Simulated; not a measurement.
# C6H12O2: geometry at several levels, part 2 of 2

The task, for C6H12O2: geometry at several levels.

Gaussian bases.

## Step 5: Relaxation, LDA/def2-SVP

Contents of input.yaml:

```yaml
crystal:
  periodic: [false, false, false]
  atoms:
    - { symbol: O, position_ang: [0.60127073, -2.11036741, 0.54476901] }
    - { symbol: C, position_ang: [0.11418915, -0.76588044, 0.56326502] }
    - { symbol: C, position_ang: [-1.40797952, -0.65719114, 0.47904132] }
    - { symbol: C, position_ang: [-1.85402112, 0.81281899, 0.51280316] }
    - { symbol: C, position_ang: [-1.15363257, 1.6435125, -0.57420735] }
    - { symbol: C, position_ang: [0.37284028, 1.51260698, -0.49170324] }
    - { symbol: C, position_ang: [0.79946366, 0.04742148, -0.54496591] }
    - { symbol: O, position_ang: [2.20179863, -0.06239977, -0.43282147] }
    - { symbol: H, position_ang: [0.22150708, -2.53425509, -0.25014247] }
    - { symbol: H, position_ang: [0.46297211, -0.35391481, 1.53679488] }
    - { symbol: H, position_ang: [-1.86837695, -1.24138643, 1.3025472] }
    - { symbol: H, position_ang: [-1.74665892, -1.12691346, -0.47456927] }
    - { symbol: H, position_ang: [-2.9565654, 0.88172647, 0.4059515] }
    - { symbol: H, position_ang: [-1.61193188, 1.23997814, 1.51155078] }
    - { symbol: H, position_ang: [-1.49864902, 1.29920936, -1.57516347] }
    - { symbol: H, position_ang: [-1.45201471, 2.70943126, -0.49554968] }
    - { symbol: H, position_ang: [0.87343577, 2.0702735, -1.30987279] }
    - { symbol: H, position_ang: [0.75027806, 1.94397003, 0.46172516] }
    - { symbol: H, position_ang: [0.44148801, -0.38307842, -1.52399207] }
    - { symbol: H, position_ang: [2.34834661, -0.99327176, -0.16021032] }
basis:
  gaussian: { orbitals: def2-SVP }
hamiltonian:
  xc: lda
relax:
  f_tol: 0.004
  max_steps: 150
```

The run is started by

```sh
$ dft run input.yaml --threads 4 --pin off --max-ram 10240MiB --backend cpu --events-out ev --progress --plain --runs-dir out
```

Output, shortened:

```text
Warning: RAYON_NUM_THREADS=4 ignored (pool sized by the plan → 4); use --threads N
[...]
Functional definition: SPW92
[...]
1930 factors; their error is unknown
[...]
mean field -10415.32733571 eV, -382.7562198251 hartree, gradient 6.0e-5 eV, S^2 0.000000; 0 other end points of the search recorded, 0 dependent functions left out
[...]
reference -10415.32737002 eV, -382.7562210857 hartree; 32, 32 occupied and 140, 140 virtual orbitals, 1930 factors
relax step   1: F+E_penalty+E_count = -10415.32733571 eV  Δ(F+E_penalty+E_count) = +0.000e0 eV  max|allowed force component| = 7.977e-1 eV/Å  Δτ_max = 0.0000 Å  (31 SCF iters, accepted)
[...]
relax step   5: F+E_penalty+E_count = -10415.38798571 eV  Δ(F+E_penalty+E_count) = -1.260e-4 eV  max|allowed force component| = 7.089e-3 eV/Å  Δτ_max = 0.0053 Å  (32 SCF iters, accepted)
[...]
Atom 10 at    -1.853200    -1.247084     1.286842 Å, force     0.000322     0.000385    -0.000116 eV/Å
Atom 11 at    -1.715800    -1.117288    -0.494616 Å, force     0.000480     0.000351     0.000264 eV/Å
Atom 12 at    -2.937179     0.875362     0.410521 Å, force     0.000290    -0.000048    -0.000369 eV/Å
Atom 13 at    -1.578402     1.227099     1.506556 Å, force    -0.000094    -0.000293     0.000274 eV/Å
Atom 14 at    -1.478932     1.268209    -1.571927 Å, force     0.000066     0.000332    -0.000277 eV/Å
Atom 15 at    -1.453159     2.690998    -0.502190 Å, force    -0.000164    -0.000310     0.000327 eV/Å
Atom 16 at     0.878144     2.072518    -1.291281 Å, force    -0.000614     0.000257     0.000373 eV/Å
Atom 17 at     0.742418     1.922555     0.482649 Å, force     0.000175     0.000259    -0.000057 eV/Å
Atom 18 at     0.389400    -0.369777    -1.518999 Å, force    -0.000712    -0.000521    -0.000104 eV/Å
Atom 19 at     2.266013    -1.021604    -0.130657 Å, force    -0.000570     0.000351    -0.002295 eV/Å
Dipole moment:    -0.459315    -0.120266    -0.095767 e Å
```

Run time: 50 s. Hardware: 4 threads of Intel Xeon at 2.50GHz (Skylake/Cascade Lake), shared host; peak memory 0.26 GiB.

The steps of the relaxation:

| step | energy from step 1 (eV) | largest force component (eV/Å) |
| --- | --- | --- |
| 1 | 0.0000 | 0.7977 |
| 2 | -0.0499 | 0.3367 |
| 3 | -0.0601 | 0.0725 |
| 4 | -0.0605 | 0.0183 |
| 5 | -0.0606 | 0.0071 |
| 6 | -0.0607 | 0.0027 |

Step 1 is the start.

Before: Bond lengths (14 of 20 bonds, heavy atoms first): O1–C2 1.430 Å, C2–C3 1.528 Å, C3–C4 1.537 Å, C4–C5 1.537 Å, C5–C6 1.534 Å, C2–C7 1.536 Å, C6–C7 1.527 Å, C7–O8 1.411 Å, O1–H9 0.978 Å, C2–H10 1.113 Å, C3–H11 1.110 Å, C3–H12 1.116 Å, C4–H13 1.110 Å, C4–H14 1.113 Å. Angles (14 of 38 angles, heavy atoms first): O1–C2–C3 113.9°, O1–C2–C7 109.7°, C3–C2–C7 111.5°, C2–C3–C4 110.9°, C3–C4–C5 111.7°, C4–C5–C6 111.7°, C5–C6–C7 111.0°, C2–C7–C6 111.0°, C2–C7–O8 110.2°, C6–C7–O8 110.5°, O1–C2–H10 104.6°, C3–C2–H10 109.5°, C7–C2–H10 107.2°, C2–O1–H9 106.6°.

After: Bond lengths (14 of 20 bonds, heavy atoms first): O1–C2 1.409 Å, C2–C3 1.508 Å, C3–C4 1.519 Å, C4–C5 1.520 Å, C5–C6 1.517 Å, C2–C7 1.517 Å, C6–C7 1.508 Å, C7–O8 1.387 Å, O1–H9 0.980 Å, C2–H10 1.118 Å, C3–H11 1.112 Å, C3–H12 1.119 Å, C4–H13 1.112 Å, C4–H14 1.116 Å. Angles (14 of 38 angles, heavy atoms first): O1–C2–C3 114.6°, O1–C2–C7 108.9°, C3–C2–C7 111.5°, C2–C3–C4 110.3°, C3–C4–C5 111.7°, C4–C5–C6 111.6°, C5–C6–C7 110.4°, C2–C7–C6 110.8°, C2–C7–O8 109.2°, C6–C7–O8 111.9°, O1–C2–H10 105.3°, C3–C2–H10 109.5°, C7–C2–H10 106.7°, C2–O1–H9 107.0°.

## Step 6: Relaxation, PBE-D4/def2-SVP

input.yaml: that of step 5 with these lines changed.

```diff
@@ -26,3 +26,4 @@
 hamiltonian:
-  xc: lda
+  xc: pbe
+  dispersion: d4
 relax:
```

The run is started by

```sh
$ dft run input.yaml --threads 4 --pin off --max-ram 10240MiB --backend cpu --events-out ev --progress --plain --runs-dir out
```

Output, shortened:

```text
Warning: RAYON_NUM_THREADS=4 ignored (pool sized by the plan → 4); use --threads N
[...]
[... 1 set-up line as earlier in the session ...]
[...]
1930 factors; their error is unknown
[...]
mean field -10491.32796109 eV, -385.5491912925 hartree, gradient 5.0e-5 eV, S^2 0.000000; 0 other end points of the search recorded, 0 dependent functions left out
[...]
reference -10491.32799769 eV, -385.5491926377 hartree; 32, 32 occupied and 140, 140 virtual orbitals, 1930 factors
relax step   1: F+E_penalty+E_count = -10491.81049620 eV  Δ(F+E_penalty+E_count) = +0.000e0 eV  max|allowed force component| = 1.320e-2 eV/Å  Δτ_max = 0.0000 Å  (32 SCF iters, accepted)
[...]
relax step   2: F+E_penalty+E_count = -10491.81051934 eV  Δ(F+E_penalty+E_count) = -2.314e-5 eV  max|allowed force component| = 5.091e-3 eV/Å  Δτ_max = 0.0030 Å  (32 SCF iters, accepted)
[...]
Atom 10 at    -1.868866    -1.241599     1.302176 Å, force     0.000294    -0.000079     0.000036 eV/Å
Atom 11 at    -1.745503    -1.126711    -0.474836 Å, force     0.000214    -0.000175    -0.000120 eV/Å
Atom 12 at    -2.956501     0.881297     0.405258 Å, force     0.000017    -0.000025     0.000006 eV/Å
Atom 13 at    -1.612118     1.240014     1.511258 Å, force    -0.000156     0.000093    -0.000028 eV/Å
Atom 14 at    -1.498019     1.298734    -1.575442 Å, force     0.000102    -0.000049    -0.000063 eV/Å
Atom 15 at    -1.452343     2.709101    -0.496002 Å, force     0.000141     0.000106    -0.000179 eV/Å
Atom 16 at     0.873782     2.071611    -1.308747 Å, force     0.000110    -0.000113     0.000115 eV/Å
Atom 17 at     0.749605     1.943914     0.462789 Å, force    -0.000176     0.000042     0.000120 eV/Å
Atom 18 at     0.440446    -0.382406    -1.523699 Å, force    -0.000171    -0.000031     0.000191 eV/Å
Atom 19 at     2.347787    -0.994564    -0.164084 Å, force    -0.000069    -0.000387     0.000312 eV/Å
Dipole moment:    -0.435001    -0.101484    -0.117920 e Å
```

It took 34 s on 4 threads of Intel Xeon at 2.50GHz (Skylake/Cascade Lake), shared host; peak memory 0.26 GiB.

The steps of the relaxation:

| step | energy from step 1 (eV) | largest force component (eV/Å) |
| --- | --- | --- |
| 1 | 0.0000 | 0.0132 |
| 2 | 0.0000 | 0.0051 |
| 3 | 0.0000 | 0.0022 |

Step 1 is the start.

Before: Bond lengths (14 of 20 bonds, heavy atoms first): O1–C2 1.430 Å, C2–C3 1.528 Å, C3–C4 1.537 Å, C4–C5 1.537 Å, C5–C6 1.534 Å, C2–C7 1.536 Å, C6–C7 1.527 Å, C7–O8 1.411 Å, O1–H9 0.978 Å, C2–H10 1.113 Å, C3–H11 1.110 Å, C3–H12 1.116 Å, C4–H13 1.110 Å, C4–H14 1.113 Å. Angles (14 of 38 angles, heavy atoms first): O1–C2–C3 113.9°, O1–C2–C7 109.7°, C3–C2–C7 111.5°, C2–C3–C4 110.9°, C3–C4–C5 111.7°, C4–C5–C6 111.7°, C5–C6–C7 111.0°, C2–C7–C6 111.0°, C2–C7–O8 110.2°, C6–C7–O8 110.5°, O1–C2–H10 104.6°, C3–C2–H10 109.5°, C7–C2–H10 107.2°, C2–O1–H9 106.6°.

After: Bond lengths (14 of 20 bonds, heavy atoms first): O1–C2 1.430 Å, C2–C3 1.529 Å, C3–C4 1.537 Å, C4–C5 1.537 Å, C5–C6 1.534 Å, C2–C7 1.536 Å, C6–C7 1.527 Å, C7–O8 1.411 Å, O1–H9 0.978 Å, C2–H10 1.113 Å, C3–H11 1.110 Å, C3–H12 1.116 Å, C4–H13 1.110 Å, C4–H14 1.113 Å. Angles (14 of 38 angles, heavy atoms first): O1–C2–C3 113.9°, O1–C2–C7 109.7°, C3–C2–C7 111.5°, C2–C3–C4 110.8°, C3–C4–C5 111.7°, C4–C5–C6 111.7°, C5–C6–C7 110.9°, C2–C7–C6 111.0°, C2–C7–O8 110.2°, C6–C7–O8 110.5°, O1–C2–H10 104.6°, C3–C2–H10 109.5°, C7–C2–H10 107.2°, C2–O1–H9 106.6°.

## Step 7: The levels compared

```tsv
level	O1–C2 (Å)	C2–C3 (Å)	C2–C7 (Å)	rotational constants (MHz)	dipole (D)	CPU time
HF/STO-3G	1.4369	1.5500	1.5622	2725.8, 1904.5, 1211.3	2.18	76 s
HF/6-31G*	1.4119	1.5252	1.5251	2796.4, 1960, 1245.5	2.60	3.1 min
LDA/def2-SVP	1.4086	1.5085	1.5168	2899, 1964.8, 1268.1	2.33	1.8 min
PBE-D4/def2-SVP	1.4300	1.5287	1.5363	2794.5, 1923.9, 1231.9	2.22	91 s
```

Constants are for the commonest isotopes at the equilibrium geometry; times are CPU times of the relaxations.

## Step 8: Results

This closing draws on all 2 parts.

```
                quantity    value
O1–C2 at PBE-D4/def2-SVP  1.430 Å
C2–C3 at PBE-D4/def2-SVP  1.529 Å
C2–C7 at PBE-D4/def2-SVP  1.536 Å
```

**Reading.** The O–C distance spreads over 0.028 Å, from LDA/def2-SVP (shortest) to HF/STO-3G.
